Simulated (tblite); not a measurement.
**SrCdH₂S₂ (+2), a cluster of ions: infrared bands, NMR shifts, interaction energy, spin-spin couplings and electronic excitations**

Programs: tblite 0.8.0 and PySCF 2.14.0. All values are calculated, for the isolated system unless a continuum is named. Atoms count from 0, parts from 1.

## Step 1: Starting point

6 atoms, charge 2, multiplicity 1; geometry: rigid parts in contact. Parts: 1 = atom 0, `[Sr+2]`, charge 2; 2 = atoms 1–2, `[SH-]`, charge -1; 3 = atom 3, `[Cd+2]`, charge 2; 4 = atoms 4–5, `[SH-]`, charge -1.

## Step 2: Search for minima with GFN2-xTB

The job: settings as JSON, then the geometry in Å.

```
{"job": {"kind": "dock", "xc": "GFN2-xTB", "basis": "xTB"}, "charge": 2, "multiplicity": 1, "parts": [{"atoms": "0-0", "charge": 2, "multiplicity": 1}, {"atoms": "1-2", "charge": -1, "multiplicity": 1}, {"atoms": "3-3", "charge": 2, "multiplicity": 1}, {"atoms": "4-5", "charge": -1, "multiplicity": 1}]}
Sr     0.055221     0.032704    -0.185555
S      1.696483     2.104799    -0.438453
H      0.677802     2.934538    -0.737966
Cd     0.027456    -2.230611     2.673143
S     -1.578488    -3.509423     3.880634
H     -0.645633    -4.420485     4.253400
```

Method: GFN2-xTB search for minima from random contacts, gas phase.

Command:

```bash
$ OMP_NUM_THREADS=1 python cluster_run.py task.json out
```

One launch serves the whole session: the jobs run in the order shown.

Q: Estimate the wall time of this first job on 1 thread of Arm Neoverse V2, shared host.

About 20 s.
